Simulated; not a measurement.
# Cu3Hg: one candidate structure, part 2 of 3

Where does Cu3Hg go from the start given, A15 type (Pm-3n, No. 223)?

DFT PBE, scalar-relativistic, plane waves, PAW. The steps go on from the part before.

### Step 3. Rough relaxation on the coarse mesh

input.yaml

```yaml
crystal:
  lattice:
    - [5.0842983325, 0.0, 0.0]
    - [0.0, 5.0842983325, 0.0]
    - [0.0, 0.0, 5.0842983325]
  atoms:
    - { symbol: Cu, position: [0.0, 0.5, 0.25] }
    - { symbol: Cu, position: [0.0, 0.5, 0.75] }
    - { symbol: Cu, position: [0.25, 0.0, 0.5] }
    - { symbol: Cu, position: [0.75, 0.0, 0.5] }
    - { symbol: Cu, position: [0.5, 0.75, 0.0] }
    - { symbol: Cu, position: [0.5, 0.25, 0.0] }
    - { symbol: Hg, position: [0.0, 0.0, 0.0] }
    - { symbol: Hg, position: [0.5, 0.5, 0.5] }
basis:
  ecutwfc: 420
kpoints:
  mp_grid: { grid: [4, 4, 4] }
hamiltonian:
  xc: pbe
scf:
  occupations: { method: gaussian, width: 0.1 }
  lower_state_search: "off"
output:
  forces: true
  stress: true
  eigenvalues: true
relax:
  adjacent_minimum: "off"
  f_tol: 0.04
  max_steps: 70
  cell: { stress_tol: 0.4 }
```

Launch:

```console
$ dft run input.yaml --threads 1 --pin off --max-ram 2560MiB --backend cpu --events-out ev --progress --plain --runs-dir out
```

Log:

```text
Warning: RAYON_NUM_THREADS=1 ignored (pool sized by the plan → 1); use --threads N
Engine: dft, aarch64-unknown-linux-gnu
Pseudopotentials: kind: paw
Pseudopotential: Cu, paw, valence charge 19, recommended cutoff 420 eV (normal), Cu.paw
Pseudopotential: Hg, paw, valence charge 20, recommended cutoff 420 eV (normal), Hg.paw
Functional definition: PBE
  parameter kappa = 0.804
  parameter beta = 0.06672455060314922
  exchange = pbe_x(kappa = kappa, mu = beta*pi^2/3)
  correlation = pbe_c(beta = beta)
Crystal: 8 atoms, lattice volume = 131.430 Å³
Basis set: ecut = 420 eV, 2553 PW (Γ), exchange–correlation on 72×72×72 points (8 copies of the dense FFT grid, shifted against one another)
Bands: 93, of which v1, the nominal top of the filled ones, is band 77 counted from 1 (76 counted from 0)
Symmetry: 48 space group operations
Space group: Pm-3n (ITA 223), of the structure as read, at distance tolerance 5.1e-5 Å
k-points: 10 of 64
Non-local potential: Cu, projectors of the file, l = 0: 3, l = 1: 2, l = 2: 3, l = 3: 1
Non-local potential: Hg, projectors of the file, l = 0: 3, l = 1: 2, l = 2: 2, l = 3: 1
PAW form: soft (Blöchl's): semilocal exchange-correlation on the pseudo side does not see the compensation charge
PAW one-centre angular grid: Cu, 590 points (default); XC on 64 Gauss nodes
PAW one-centre angular grid: Hg, 590 points (default); XC on 64 Gauss nodes
Initial density: superposition of atomic densities (neutral atoms: chi_scale 0, normalization atom), corrected by the library's trained network
Initial wavefunctions: pseudopotential atomic-orbital guess
Functional: x = pbe(κ = 0.804, μ = 0.2195149727645171), c = pbe(β = 0.06672455060314922)
SCF iter   1: F=—  HF=-67375.692856 eV  |F-HF|=—  |Δ(HF+E_count)|=         —  Δρ=2.03e-3  dr2=3.02e-3  ethr=1.77e-3  ⟨swp⟩=5.3  Hψ=3002  notcnv=0  defer=25
preconditioner: auto → Kerker (q_TF=auto, 2.801 Å⁻¹)  [metal: Δε(μ)=0.036 eV  Ē_g=9.505 eV  σ=0.100 eV  W_gap=0.20  n_scr=56 (ndim 8)  ℏωp=30.7 eV  f_vac=0.000  D(μ)=7.04/eV (n_scr^D=80)]
SCF iter   2: F=—  HF=-67375.693915 eV  |F-HF|=—  |Δ(HF+E_count)|=   1.06e-3  Δρ=9.34e-4  dr2=7.91e-4  ethr=1.96e-6  ⟨swp⟩=2.2  Hψ=1677  notcnv=0  defer=29
SCF iter   3: F=—  HF=-67375.693921 eV  |F-HF|=—  |Δ(HF+E_count)|=   6.56e-6  Δρ=5.02e-4  dr2=3.03e-4  ethr=5.14e-7  ⟨swp⟩=2.4  Hψ=1206  notcnv=0  defer=29
SCF iter   4: F=—  HF=-67375.693925 eV  |F-HF|=—  |Δ(HF+E_count)|=   3.45e-6  Δρ=1.92e-4  dr2=6.80e-5  ethr=1.97e-7  ⟨swp⟩=2.0  Hψ=1190  notcnv=0  defer=29
SCF iter   5: F=—  HF=-67375.693934 eV  |F-HF|=—  |Δ(HF+E_count)|=   9.59e-6  Δρ=5.02e-5  dr2=4.89e-6  ethr=4.41e-8  ⟨swp⟩=2.2  Hψ=1265  notcnv=0  defer=29
SCF iter   6: F=—  HF=-67375.693933 eV  |F-HF|=—  |Δ(HF+E_count)|=   1.06e-6  Δρ=1.12e-5  dr2=1.31e-7  ethr=3.17e-9  ⟨swp⟩=2.0  Hψ=1232  notcnv=0  defer=29
SCF iter   7: F=-67375.693933 eV  HF=-67375.693933 eV  |F-HF|=2.33e-10  |Δ(HF+E_count)|=   1.05e-9  Δρ=2.00e-6  dr2=2.47e-9  ethr=6.49e-11  ⟨swp⟩=8.6  Hψ=3653  notcnv=0
SCF 1 converged in 7 iterations: F = -67375.693933 eV  dr2 = 2.47e-9
relax step   1: F+E_penalty+E_count = -67375.69393326 eV  Δ(F+E_penalty+E_count) = +0.000e0 eV  max|allowed force component| = 1.393e-17 eV/Å  Δτ_max = 0.0000 Å  P = -8.705 GPa  Ω = 131.430 Å³  (7 SCF iters, dr2 threshold 1.00e-7 eV, accepted)
Crystal: 8 atoms, lattice volume = 115.268 Å³
Basis set: ecut = 420 eV, 2301 PW (Γ), exchange–correlation on 72×72×72 points (8 copies of the dense FFT grid, shifted against one another)
Initial density: handed on by an earlier stage of this run
Initial wavefunctions: those handed on with the density
iter 1 solved again at ethr=4.66e-4 eV; its pass at ethr=3.10e-3 eV (dr2=7.18e-1 eV) is discarded
SCF iter   1: F=—  HF=-67376.264846 eV  |F-HF|=—  |Δ(HF+E_count)|=         —  Δρ=3.06e-2  dr2=7.23e-1  ethr=4.66e-4  ⟨swp⟩=2.0  Hψ=3915  notcnv=0
preconditioner: auto → Kerker (q_TF=auto, 2.863 Å⁻¹)  [metal: Δε(μ)=0.049 eV  Ē_g=10.315 eV  σ=0.100 eV  W_gap=0.27  n_scr=32 (ndim 8)  ℏωp=32.8 eV  f_vac=0.000  D(μ)=8.39/eV (n_scr^D=80)]
SCF iter   2: F=—  HF=-67376.136237 eV  |F-HF|=—  |Δ(HF+E_count)|=   1.29e-1  Δρ=7.74e-3  dr2=7.03e-2  ethr=4.66e-4  ⟨swp⟩=2.0  Hψ=1378  notcnv=0
SCF iter   3: F=—  HF=-67376.113015 eV  |F-HF|=—  |Δ(HF+E_count)|=   2.32e-2  Δρ=4.89e-3  dr2=2.56e-2  ethr=4.56e-5  ⟨swp⟩=2.3  Hψ=1478  notcnv=0
SCF iter   4: F=—  HF=-67376.108662 eV  |F-HF|=—  |Δ(HF+E_count)|=   4.35e-3  Δρ=1.21e-3  dr2=1.18e-3  ethr=1.67e-5  ⟨swp⟩=2.0  Hψ=1239  notcnv=0
SCF iter   5: F=—  HF=-67376.109360 eV  |F-HF|=—  |Δ(HF+E_count)|=   6.98e-4  Δρ=3.36e-4  dr2=1.58e-4  ethr=7.63e-7  ⟨swp⟩=2.1  Hψ=1289  notcnv=0
SCF iter   6: F=—  HF=-67376.109416 eV  |F-HF|=—  |Δ(HF+E_count)|=   5.59e-5  Δρ=9.07e-5  dr2=1.64e-5  ethr=1.02e-7  ⟨swp⟩=2.2  Hψ=1245  notcnv=0
SCF iter   7: F=-67376.109415 eV  HF=-67376.109415 eV  |F-HF|=1.22e-7  |Δ(HF+E_count)|=   5.11e-7  Δρ=2.39e-5  dr2=6.58e-7  ethr=5.19e-10  ⟨swp⟩=7.2  Hψ=4409  notcnv=0
SCF 2 converged in 7 iterations: F = -67376.109415 eV  dr2 = 6.58e-7
relax step   2: F+E_penalty+E_count = -67376.10941489 eV  Δ(F+E_penalty+E_count) = -4.155e-1 eV  max|allowed force component| = 2.027e-17 eV/Å  Δτ_max = 0.0000 Å  P = +2.281 GPa  Ω = 115.268 Å³  energy of the carried Pulay correction = +8.798e-3 eV  (7 SCF iters, dr2 threshold 8.00e-7 eV, accepted)
Crystal: 8 atoms, lattice volume = 118.287 Å³
Basis set: ecut = 420 eV, 2325 PW (Γ), exchange–correlation on 72×72×72 points (8 copies of the dense FFT grid, shifted against one another)
iter 1 solved again at ethr=2.02e-5 eV; its pass at ethr=3.10e-3 eV (dr2=3.12e-2 eV) is discarded
SCF iter   1: F=—  HF=-67376.129813 eV  |F-HF|=—  |Δ(HF+E_count)|=         —  Δρ=6.22e-3  dr2=3.13e-2  ethr=2.02e-5  ⟨swp⟩=1.7  Hψ=3615  notcnv=0
preconditioner: auto → Kerker (q_TF=auto, 2.851 Å⁻¹)  [metal: Δε(μ)=0.068 eV  Ē_g=10.326 eV  σ=0.100 eV  W_gap=0.36  n_scr=32 (ndim 8)  ℏωp=32.4 eV  f_vac=0.000  D(μ)=6.71/eV (n_scr^D=80)]
SCF iter   2: F=—  HF=-67376.124087 eV  |F-HF|=—  |Δ(HF+E_count)|=   5.73e-3  Δρ=1.48e-3  dr2=2.80e-3  ethr=2.02e-5  ⟨swp⟩=2.0  Hψ=1169  notcnv=0
SCF iter   3: F=—  HF=-67376.123055 eV  |F-HF|=—  |Δ(HF+E_count)|=   1.03e-3  Δρ=1.01e-3  dr2=1.18e-3  ethr=1.82e-6  ⟨swp⟩=2.5  Hψ=1378  notcnv=0
SCF iter   4: F=—  HF=-67376.122848 eV  |F-HF|=—  |Δ(HF+E_count)|=   2.07e-4  Δρ=2.82e-4  dr2=6.08e-5  ethr=7.66e-7  ⟨swp⟩=2.0  Hψ=1215  notcnv=0
SCF iter   5: F=—  HF=-67376.122949 eV  |F-HF|=—  |Δ(HF+E_count)|=   1.01e-4  Δρ=6.49e-5  dr2=7.05e-6  ethr=3.95e-8  ⟨swp⟩=2.0  Hψ=1343  notcnv=0
SCF iter   6: F=—  HF=-67376.122949 eV  |F-HF|=—  |Δ(HF+E_count)|=   6.00e-8  Δρ=2.16e-5  dr2=8.87e-7  ethr=4.58e-9  ⟨swp⟩=2.2  Hψ=1252  notcnv=0
SCF iter   7: F=-67376.122949 eV  HF=-67376.122949 eV  |F-HF|=7.13e-9  |Δ(HF+E_count)|=   4.21e-9  Δρ=5.43e-6  dr2=3.77e-8  ethr=5.19e-10  ⟨swp⟩=4.3  Hψ=2719  notcnv=0
SCF 3 converged in 7 iterations: F = -67376.122949 eV  dr2 = 3.77e-8
relax step   3: F+E_penalty+E_count = -67376.12294906 eV  Δ(F+E_penalty+E_count) = -1.353e-2 eV  max|allowed force component| = 2.432e-17 eV/Å  Δτ_max = 0.0000 Å  P = -0.583 GPa  Ω = 118.287 Å³  energy of the carried Pulay correction = +7.067e-3 eV  (7 SCF iters, dr2 threshold 8.00e-7 eV, accepted)
Crystal: 8 atoms, lattice volume = 117.643 Å³
iter 1 solved again at ethr=8.01e-7 eV; its pass at ethr=3.10e-3 eV (dr2=1.23e-3 eV) is discarded
SCF iter   1: F=—  HF=-67376.124754 eV  |F-HF|=—  |Δ(HF+E_count)|=         —  Δρ=1.31e-3  dr2=1.37e-3  ethr=8.01e-7  ⟨swp⟩=2.2  Hψ=3405  notcnv=0
preconditioner: auto → Kerker (q_TF=auto, 2.854 Å⁻¹)  [metal: Δε(μ)=0.070 eV  Ē_g=10.322 eV  σ=0.100 eV  W_gap=0.38  n_scr=32 (ndim 8)  ℏωp=32.5 eV  f_vac=0.000  D(μ)=6.98/eV (n_scr^D=80)]
SCF iter   2: F=—  HF=-67376.124504 eV  |F-HF|=—  |Δ(HF+E_count)|=   2.50e-4  Δρ=3.12e-4  dr2=1.23e-4  ethr=8.01e-7  ⟨swp⟩=2.0  Hψ=1193  notcnv=0
SCF iter   3: F=—  HF=-67376.124522 eV  |F-HF|=—  |Δ(HF+E_count)|=   1.76e-5  Δρ=2.14e-4  dr2=5.19e-5  ethr=7.98e-8  ⟨swp⟩=2.2  Hψ=1372  notcnv=0
SCF iter   4: F=—  HF=-67376.124513 eV  |F-HF|=—  |Δ(HF+E_count)|=   8.60e-6  Δρ=5.77e-5  dr2=2.57e-6  ethr=3.37e-8  ⟨swp⟩=2.1  Hψ=1238  notcnv=0
iter 5 did not close the SCF: its close was put off for the readings that it lacked (scf_convergence_deferred on its scf_iter line)
SCF iter   5: F=-67376.124515 eV  HF=-67376.124515 eV  |F-HF|=1.52e-7  |Δ(HF+E_count)|=   1.55e-6  Δρ=1.28e-5  dr2=2.93e-7  ethr=1.67e-9  ⟨swp⟩=2.0  Hψ=1343  notcnv=0
SCF iter   6: F=-67376.124515 eV  HF=-67376.124515 eV  |F-HF|=2.47e-8  |Δ(HF+E_count)|=   9.72e-9  Δρ=4.14e-6  dr2=3.35e-8  ethr=1.90e-10  ⟨swp⟩=2.0  Hψ=2503  notcnv=0
SCF 4 converged in 6 iterations: F = -67376.124515 eV  dr2 = 3.35e-8
relax step   4: F+E_penalty+E_count = -67376.12451493 eV  Δ(F+E_penalty+E_count) = -1.566e-3 eV  max|allowed force component| = 4.236e-17 eV/Å  Δτ_max = 0.0000 Å  P = -0.010 GPa  Ω = 117.643 Å³  energy of the carried Pulay correction = +7.433e-3 eV  (6 SCF iters, dr2 threshold 8.00e-7 eV, accepted)
Initial wavefunctions: pseudopotential atomic-orbital guess (no wavefunctions were taken with the density)
iter 1 solved again at ethr=1.54e-8 eV; its pass at ethr=3.10e-3 eV (dr2=2.37e-5 eV) is discarded
SCF iter   1: F=—  HF=-67376.114846 eV  |F-HF|=—  |Δ(HF+E_count)|=         —  Δρ=3.03e-4  dr2=1.95e-5  ethr=1.54e-8  ⟨swp⟩=3.0  Hψ=5581  notcnv=0
preconditioner: auto → Kerker (q_TF=auto, 2.854 Å⁻¹)  [metal: Δε(μ)=0.070 eV  Ē_g=10.330 eV  σ=0.100 eV  W_gap=0.38  n_scr=32 (ndim 8)  ℏωp=32.5 eV  f_vac=0.000  D(μ)=6.92/eV (n_scr^D=80)]
SCF iter   2: F=—  HF=-67376.114862 eV  |F-HF|=—  |Δ(HF+E_count)|=   1.60e-5  Δρ=2.85e-4  dr2=5.10e-5  ethr=1.26e-8  ⟨swp⟩=2.0  Hψ=1684  notcnv=0
SCF iter   3: F=—  HF=-67376.114941 eV  |F-HF|=—  |Δ(HF+E_count)|=   7.88e-5  Δρ=7.25e-5  dr2=2.67e-6  ethr=1.26e-8  ⟨swp⟩=2.0  Hψ=1215  notcnv=0
SCF iter   4: F=—  HF=-67376.114928 eV  |F-HF|=—  |Δ(HF+E_count)|=   1.26e-5  Δρ=8.78e-6  dr2=6.66e-8  ethr=1.73e-9  ⟨swp⟩=2.5  Hψ=1589  notcnv=0
SCF iter   5: F=—  HF=-67376.114928 eV  |F-HF|=—  |Δ(HF+E_count)|=   2.21e-7  Δρ=2.99e-6  dr2=4.89e-9  ethr=4.32e-11  ⟨swp⟩=2.0  Hψ=1684  notcnv=0
SCF iter   6: F=-67376.114928 eV  HF=-67376.114928 eV  |F-HF|=1.46e-11  |Δ(HF+E_count)|=   4.61e-9  Δρ=8.12e-7  dr2=4.52e-10  ethr=3.18e-12  ⟨swp⟩=4.0  Hψ=3011  notcnv=0
SCF 5 converged in 6 iterations: F = -67376.114928 eV  dr2 = 4.52e-10
relax step   5: F+E_penalty+E_count = -67376.11492847 eV  Δ(F+E_penalty+E_count) = +9.586e-3 eV  max|allowed force component| = 2.363e-17 eV/Å  Δτ_max = 0.0000 Å  P = +0.032 GPa  Ω = 117.643 Å³  stress off target by 3.15e-2 GPa  SCF on the basis re-selected at this cell (its energy is not comparable with the rows above)  (6 SCF iters)
basis re-selected at this cell: Δ(F+E_penalty+E_count) = +9.586e-3 eV, ΔP = +0.042 GPa vs the last step (what re-selecting the basis moved, of the pressure what is left beyond the Pulay correction that the steps carried, after the strain that the cell walked since its last selection, with what the two solves' SCF thresholds leave and, on support functions, any second-order correction that the steps lacked; it is no measure of the basis error at this ecutwfc). This SCF's stress stands 3.15e-2 GPa from its target on what of the cell is left free (relax.cell.stress_tol is 4.00e-1 GPa) and its largest allowed force component is 2.36e-17 eV/Å (relax.f_tol is 4.00e-2 eV/Å): within both
SCF converged after 6 iterations
Free energy (F): -67376.114928 eV
Harris-Foulkes:  -67376.114928 eV  (|F-HF|=1.46e-11)
Internal energy: -67376.080288 eV  (E = F + TS)
E sigma→0 (E₀):  -67376.097608 eV
Entropy (-TS):   -0.034640 eV (-4.330 meV/atom)
Fermi energy:    16.323235 eV
--- Per-component energies (eV) ---
  E_band       = -2941.701418
  E_kinetic    = 3005.130945
  E_local      = -30224.603818  (includes V_loc(G=0)·N_el)
  E_nonlocal   = 2509.752068
  E_hartree    = 13309.884404
  E_xc         = -974.569603
  E_vxc        = -1213.342683  (∫ρ·V_xc dr)
  E_paw        = -29889.877021  (= ΣΔE_a)
  E_vpaw       = -3638.408063  (= ΣTr[D̂ρ^β])
  E_aug_tail   = 0.003720  (compensation charges beyond the density's cutoff)
  E_ewald      = -25111.800984
  E_smearing   = -0.034640  (= −TS)
  E_closure    = 0.000000  (closes the sum)
  Σ components = -67376.114928   (vs F -67376.114928, Δ=0.00e0)
--- Forces (eV/Å), atoms counted from 1 ---
  atom   1  Cu    -0.00000000    -0.00000000    -0.00000000
  atom   2  Cu     0.00000000     0.00000000     0.00000000
  atom   3  Cu    -0.00000000     0.00000000     0.00000000
  atom   4  Cu    -0.00000000    -0.00000000    -0.00000000
  atom   5  Cu     0.00000000     0.00000000    -0.00000000
  atom   6  Cu    -0.00000000     0.00000000     0.00000000
  atom   7  Hg     0.00000000     0.00000000    -0.00000000
  atom   8  Hg    -0.00000000     0.00000000    -0.00000000
  max |Σ_I F_I| component: 1.33e-17 eV/Å
--- Stress (GPa, compression-positive) ---
        0.031503      -0.000000       0.000000
       -0.000000       0.031503      -0.000000
        0.000000      -0.000000       0.031503
  P = ⅓ Tr σ = 0.0315 GPa (0.315 kbar)
--- Band table (eV; the first three rows and the last of 10) ---
  k-point 0: bands = ["-99.1914", "-99.1914", "-96.1702", "-96.1691", "-96.1691", "-96.1611", "-96.1611", "-96.1611", "-53.6292", "-53.6292", "-53.6252", "-53.5442", "-53.5442", "-53.5442", "-53.5366", "-53.5366", "-53.5366", "-53.5339", "-53.5339", "-53.5339", "-53.5322", "-53.5322", "-53.5322", "-53.5296", "-53.5296", "-53.5296", "-47.6161", "-47.6161", "-47.6161", "-47.6159", "-47.6159", "-47.6159", "6.6612", "8.2178", "8.2178", "8.5940", "8.5940", "8.5940", "8.6533", "8.6533", "8.9779", "8.9779", "8.9779", "10.5712", "12.4794", "12.4794", "12.4794", "12.5119", "12.5119", "12.5651", "12.8071", "12.8071", "12.8071", "13.0859", "13.0859", "13.0859", "13.1197", "13.5706", "13.5706", "13.6254", "13.6254", "13.6254", "13.9566", "13.9566", "13.9566", "14.1927", "14.1927", "14.3372", "14.3372", "14.3372", "14.3690", "14.3690", "14.3690", "15.6056", "15.6056", "15.6056", "15.8165", "16.7191", "16.7191", "21.2569", "21.2569", "21.2569", "21.2848", "21.4134", "21.4134", "22.3117", "22.3117", "22.3117", "23.2441", "23.2441", "23.2441", "26.1388", "27.9571"]
  k-point 1: bands = ["-99.1914", "-99.1914", "-96.1699", "-96.1692", "-96.1681", "-96.1623", "-96.1611", "-96.1611", "-53.6288", "-53.6272", "-53.6142", "-53.5496", "-53.5437", "-53.5437", "-53.5426", "-53.5366", "-53.5366", "-53.5357", "-53.5346", "-53.5346", "-53.5318", "-53.5316", "-53.5316", "-53.5300", "-53.5300", "-53.5299", "-47.6162", "-47.6160", "-47.6160", "-47.6160", "-47.6159", "-47.6159", "7.0789", "8.2595", "8.3051", "8.5951", "8.5951", "8.6149", "8.6428", "8.6562", "8.8668", "8.8668", "8.9128", "10.0296", "12.0348", "12.2824", "12.5810", "12.5810", "12.7511", "12.8174", "12.8174", "12.8183", "12.8631", "12.8781", "13.1833", "13.1833", "13.2307", "13.5430", "13.6010", "13.6159", "13.6692", "13.6692", "13.9973", "13.9973", "14.0481", "14.1198", "14.1327", "14.3162", "14.3162", "14.3743", "14.3930", "14.3930", "14.3960", "14.4135", "15.8613", "15.8613", "16.0666", "16.6666", "18.5972", "18.8839", "19.4877", "19.4877", "19.9374", "21.6643", "22.4640", "22.4640", "23.5569", "24.4415", "25.2076", "25.2512", "25.7376", "25.7376", "25.8355"]
  k-point 2: bands = ["-99.1914", "-99.1914", "-96.1695", "-96.1695", "-96.1652", "-96.1652", "-96.1611", "-96.1611", "-53.6280", "-53.6280", "-53.5820", "-53.5820", "-53.5432", "-53.5432", "-53.5391", "-53.5391", "-53.5365", "-53.5365", "-53.5348", "-53.5348", "-53.5319", "-53.5319", "-53.5309", "-53.5309", "-53.5301", "-53.5301", "-47.6162", "-47.6162", "-47.6160", "-47.6160", "-47.6159", "-47.6159", "8.0622", "8.0622", "8.4728", "8.4728", "8.6133", "8.6133", "8.7466", "8.7466", "8.7698", "8.7698", "8.8387", "8.8387", "11.9670", "11.9670", "12.7224", "12.7224", "12.7364", "12.7364", "12.7914", "12.7914", "13.3455", "13.3455", "13.4451", "13.4451", "13.4512", "13.4512", "13.4601", "13.4601", "13.5013", "13.5013", "13.9267", "13.9267", "14.0388", "14.0388", "14.0700", "14.0700", "14.2687", "14.2687", "14.4057", "14.4057", "14.5498", "14.5498", "16.2296", "16.2296", "16.4100", "16.4100", "18.0252", "18.0252", "18.1323", "18.1323", "22.6632", "22.6632", "23.6914", "23.6914", "23.7478", "23.7478", "23.7619", "23.7619", "24.5054", "24.5054", "28.3661"]
  k-point 9: bands = ["-99.1914", "-99.1914", "-96.1653", "-96.1653", "-96.1653", "-96.1653", "-96.1653", "-96.1653", "-53.5822", "-53.5822", "-53.5822", "-53.5822", "-53.5822", "-53.5822", "-53.5405", "-53.5405", "-53.5349", "-53.5349", "-53.5349", "-53.5349", "-53.5349", "-53.5349", "-53.5324", "-53.5324", "-53.5324", "-53.5324", "-47.6161", "-47.6161", "-47.6161", "-47.6161", "-47.6161", "-47.6161", "8.4943", "8.4943", "8.4943", "8.4943", "8.4943", "8.4943", "8.6622", "8.6622", "8.6622", "8.6622", "10.0901", "10.0901", "12.2686", "12.2686", "12.2686", "12.2686", "12.2686", "12.2686", "13.1660", "13.1660", "13.1660", "13.1660", "13.1660", "13.1660", "13.5950", "13.5950", "13.5950", "13.5950", "13.5950", "13.5950", "13.8815", "13.8815", "13.8815", "13.8815", "14.0782", "14.0782", "14.0782", "14.0782", "14.0782", "14.0782", "14.7504", "14.7504", "14.7504", "14.7504", "14.7504", "14.7504", "14.7614", "14.7614", "25.9234", "25.9234", "25.9234", "25.9234", "25.9234", "25.9234", "26.1239", "26.1239", "26.7177", "26.7177", "26.7177", "26.7177", "26.7177"]
--- Relaxed structure (4 steps of the walk, 4 accepted, 1 SCFs on fresh bases) ---
  F+E_penalty+E_count = -67376.11492847 eV   max|allowed force component| = 2.363e-17 eV/Å   (the final SCF, on the basis selected at the relaxed cell)
  cell:  # Å, volume = 117.6426 Å³
    - [4.899911822000045, 6.098778157226246e-34, -1.316052128664611e-33]
    - [6.098778157226246e-34, 4.899911822000045, 0.0]
    - [-1.316052128664611e-33, 0.0, 4.899911822000045]
  atoms:
    - { symbol: Cu, position: [2.5182402038278414e-35, 0.5, 0.25] }
    - { symbol: Cu, position: [2.5182402038278414e-35, 0.5, 0.75] }
    - { symbol: Cu, position: [0.25, 7.81150774452167e-35, 0.5] }
    - { symbol: Cu, position: [0.75, 5.444010527555355e-35, 0.5] }
    - { symbol: Cu, position: [0.5, 0.75, 4.278757991079736e-36] }
    - { symbol: Cu, position: [0.5, 0.25, 4.278757991079736e-36] }
    - { symbol: Hg, position: [1.276999638187885e-34, -2.3391365732214055e-35, 2.7004265131022028e-36] }
    - { symbol: Hg, position: [0.5, 0.5, 0.5] }
```

It took 44 s on 1 thread of Arm Neoverse V1, shared host; peak memory 0.45 GiB.

Relaxation path:

| step | E - E(step 1) (eV/cell) | largest force component (eV/Å) | pressure (GPa) | volume (Å³) |
| --- | --- | --- | --- | --- |
| 1 | 0.0000 | 0.0000 | -8.71 | 131.43 |
| 2 | -0.4155 | 0.0000 | 2.28 | 115.27 |
| 3 | -0.4290 | 0.0000 | -0.58 | 118.29 |
| 4 | -0.4306 | 0.0000 | -0.01 | 117.64 |
| 5 | -0.4210 | 0.0000 | 0.03 | 117.64 |

Step 1 is the start. Step 5 repeats the geometry before it on a plane-wave basis chosen anew for that cell, so its energy need not be comparable with the rows above.

|  | before | after | change |
| --- | --- | --- | --- |
| a (Å) | 5.084 | 4.900 | -3.6 % |
| b (Å) | 5.084 | 4.900 | -3.6 % |
| c (Å) | 5.084 | 4.900 | -3.6 % |
| volume (Å³/atom) | 16.43 | 14.71 | -10.5 % |
| shortest distance (Å) | 2.542 | 2.450 | -3.6 % |
| space group (0.01 Å) | Pm-3n | Pm-3n | same |

The run keeps the 48 symmetry operations of the start, so it could not have lowered the symmetry.

(Part 2 of 3 ends here.)
